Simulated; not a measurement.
**C3H6BCl: single point from an input written key by key**

A script is to give a single point from an input written key by key; the system is C3H6BCl.

Program: the Python package of the program. Level of theory: PBE/def2-SVP. These are calculated values, not measurements.

## Step 1: Starting point

Bond lengths: Cl1–B2 1.849 Å, B2–C3 1.602 Å, C3–C4 1.522 Å, C3–C5 1.522 Å, C4–C5 1.519 Å, B2–H6 1.181 Å, C3–H7 1.111 Å, C4–H8 1.110 Å, C4–H9 1.110 Å, C5–H10 1.111 Å, C5–H11 1.112 Å. Angles (14 of 21 angles, heavy atoms first): Cl1–B2–C3 122.9°, B2–C3–C4 118.1°, B2–C3–C5 113.9°, C4–C3–C5 59.9°, C3–C4–C5 60.1°, C3–C5–C4 60.1°, Cl1–B2–H6 118.5°, C3–B2–H6 118.6°, B2–C3–H7 120.4°, C4–C3–H7 116.3°, C5–C3–H7 113.1°, C3–C4–H8 114.4°, C3–C4–H9 117.2°, C5–C4–H8 113.7°.

The script holds or builds the structure itself.

## Step 2: The code

c3h6bcl.py

```python
# -*- coding: utf-8 -*-
import dft as az

deck = {
    "crystal": {
        "periodic": [False, False, False],
        "atoms": [
            {"symbol": "Cl", "position_ang": [2.5051, -0.9539, 0.1331]},
            {"symbol": "B", "position_ang": [1.5212, 0.6099, 0.054]},
            {"symbol": "C", "position_ang": [-0.0733, 0.6438, 0.2078]},
            {"symbol": "C", "position_ang": [-0.7764, -0.6287, 0.6578]},
            {"symbol": "C", "position_ang": [-0.81, -0.2215, -0.8052]},
            {"symbol": "H", "position_ang": [2.0926, 1.6251, -0.1398]},
            {"symbol": "H", "position_ang": [-0.5957, 1.5989, 0.4272]},
            {"symbol": "H", "position_ang": [-1.7356, -0.4589, 1.191]},
            {"symbol": "H", "position_ang": [-0.1395, -1.5143, 0.8637]},
            {"symbol": "H", "position_ang": [-1.7946, 0.1764, -1.1307]},
            {"symbol": "H", "position_ang": [-0.1938, -0.8769, -1.4589]},
        ],
    },
    "basis": {"gaussian": {"orbitals": "def2-SVP"}},
    "hamiltonian": {"xc": "pbe"},
}
session = az.Session.from_dict(deck)
rep = session.plan(threads=1).execute().report

print(f"E = {rep['free_energy_ev']:.6f} eV = {rep['free_energy_ev'] / 27.211386246:.7f} Ha")
print("converged:", rep["converged"], " doubts:", rep["published_state_doubts"] or "none")
symbols = ["Cl", "B", "C", "C", "C", "H", "H", "H", "H", "H", "H"]
field = rep["mean_field"]
print("<S^2> =", round(abs(field["state"]["spin_squared"]), 4), " all-electron relativity setting:", field["relativity"])
print("passes:", field["passes"])
if "symmetry" in field:
    print("occupied orbitals by irrep:", field["symmetry"]["occupied"])
```

## Step 3: Launch

Launch:

```console
python c3h6bcl.py
```

The log of the run:

```text
E = -16390.334722 eV = -602.3336913 Ha
converged: True  doubts: none
<S^2> = 0.0  all-electron relativity setting: none
passes: {'evaluations': 16, 'products': 11}
occupied orbitals by irrep: [{'A': 23}, {'A': 23}]
```

It took 3 s on 1 thread of Arm Neoverse V1, shared host; peak memory 0.17 GiB.

Lines on the test bed's own set-up are left out of the output.

A comment line of the script is reworded here; the code is as run.

## Step 4: The run's own record

From the engine's report, whether the script printed it or not:

| item | value |
| --- | --- |
| SCF cycles in all | 18 |
| orbitals | 104 |
| total energy (eV) | -16390.33472 |

## Step 5: The command-line twin

Run from a file, the same calculation prints its log.

input.yaml

```yaml
crystal:
  periodic: [false, false, false]
  atoms:
    - { symbol: Cl, position_ang: [2.5051, -0.9539, 0.1331] }
    - { symbol: B, position_ang: [1.5212, 0.6099, 0.054] }
    - { symbol: C, position_ang: [-0.0733, 0.6438, 0.2078] }
    - { symbol: C, position_ang: [-0.7764, -0.6287, 0.6578] }
    - { symbol: C, position_ang: [-0.81, -0.2215, -0.8052] }
    - { symbol: H, position_ang: [2.0926, 1.6251, -0.1398] }
    - { symbol: H, position_ang: [-0.5957, 1.5989, 0.4272] }
    - { symbol: H, position_ang: [-1.7356, -0.4589, 1.191] }
    - { symbol: H, position_ang: [-0.1395, -1.5143, 0.8637] }
    - { symbol: H, position_ang: [-1.7946, 0.1764, -1.1307] }
    - { symbol: H, position_ang: [-0.1938, -0.8769, -1.4589] }
basis:
  gaussian: { orbitals: def2-SVP }
hamiltonian:
  xc: pbe
```

Launch:

```console
dft run input.yaml --threads 1 --pin off --max-ram 4096MiB --backend cpu --events-out ev --progress --plain --runs-dir out
```

The log of the run:

```text
Warning: RAYON_NUM_THREADS=1 ignored (pool sized by the plan → 1); use --threads N
Engine: dft, aarch64-unknown-linux-gnu
Functional definition: PBE
  parameter kappa = 0.804
  parameter beta = 0.06672455060314922
  exchange = pbe_x(kappa = kappa, mu = beta*pi^2/3)
  correlation = pbe_c(beta = beta)
1171 factors; their error is unknown
mean field evaluation 1: about -16380.9788 eV, gradient 5.8e1 eV
mean field evaluation 2: about -16353.9916 eV, gradient 1.1e2 eV
mean field evaluation 4: about -16390.1760 eV, gradient 8.8e0 eV
mean field evaluation 8: about -16390.3996 eV, gradient 2.1e-1 eV
mean field evaluation 16: about -16390.3347 eV, gradient 4.0e-4 eV
mean field -16390.33468885 eV, -602.3336900474 hartree, gradient 8.6e-5 eV, S^2 0.000000; 0 other end points of the search recorded, 0 dependent functions left out
reference -16390.33472203 eV, -602.3336912666 hartree; 23, 23 occupied and 81, 81 virtual orbitals, 1171 factors
Total energy: -16390.33472203 eV, -602.3336912666 hartree
```

Run time: 2.9 s. Hardware: 1 thread of Arm Neoverse V1, shared host; peak memory 0.13 GiB.

Script and command line differ by 0.000 meV in the energy.

## Step 6: Results

```
    quantity           value
total energy  -16390.3347 eV
```

The run converged in 18 cycles with 104 orbitals. The geometry is a force-field or estimated start, not a minimum of this method, and the basis set is short of its limit.
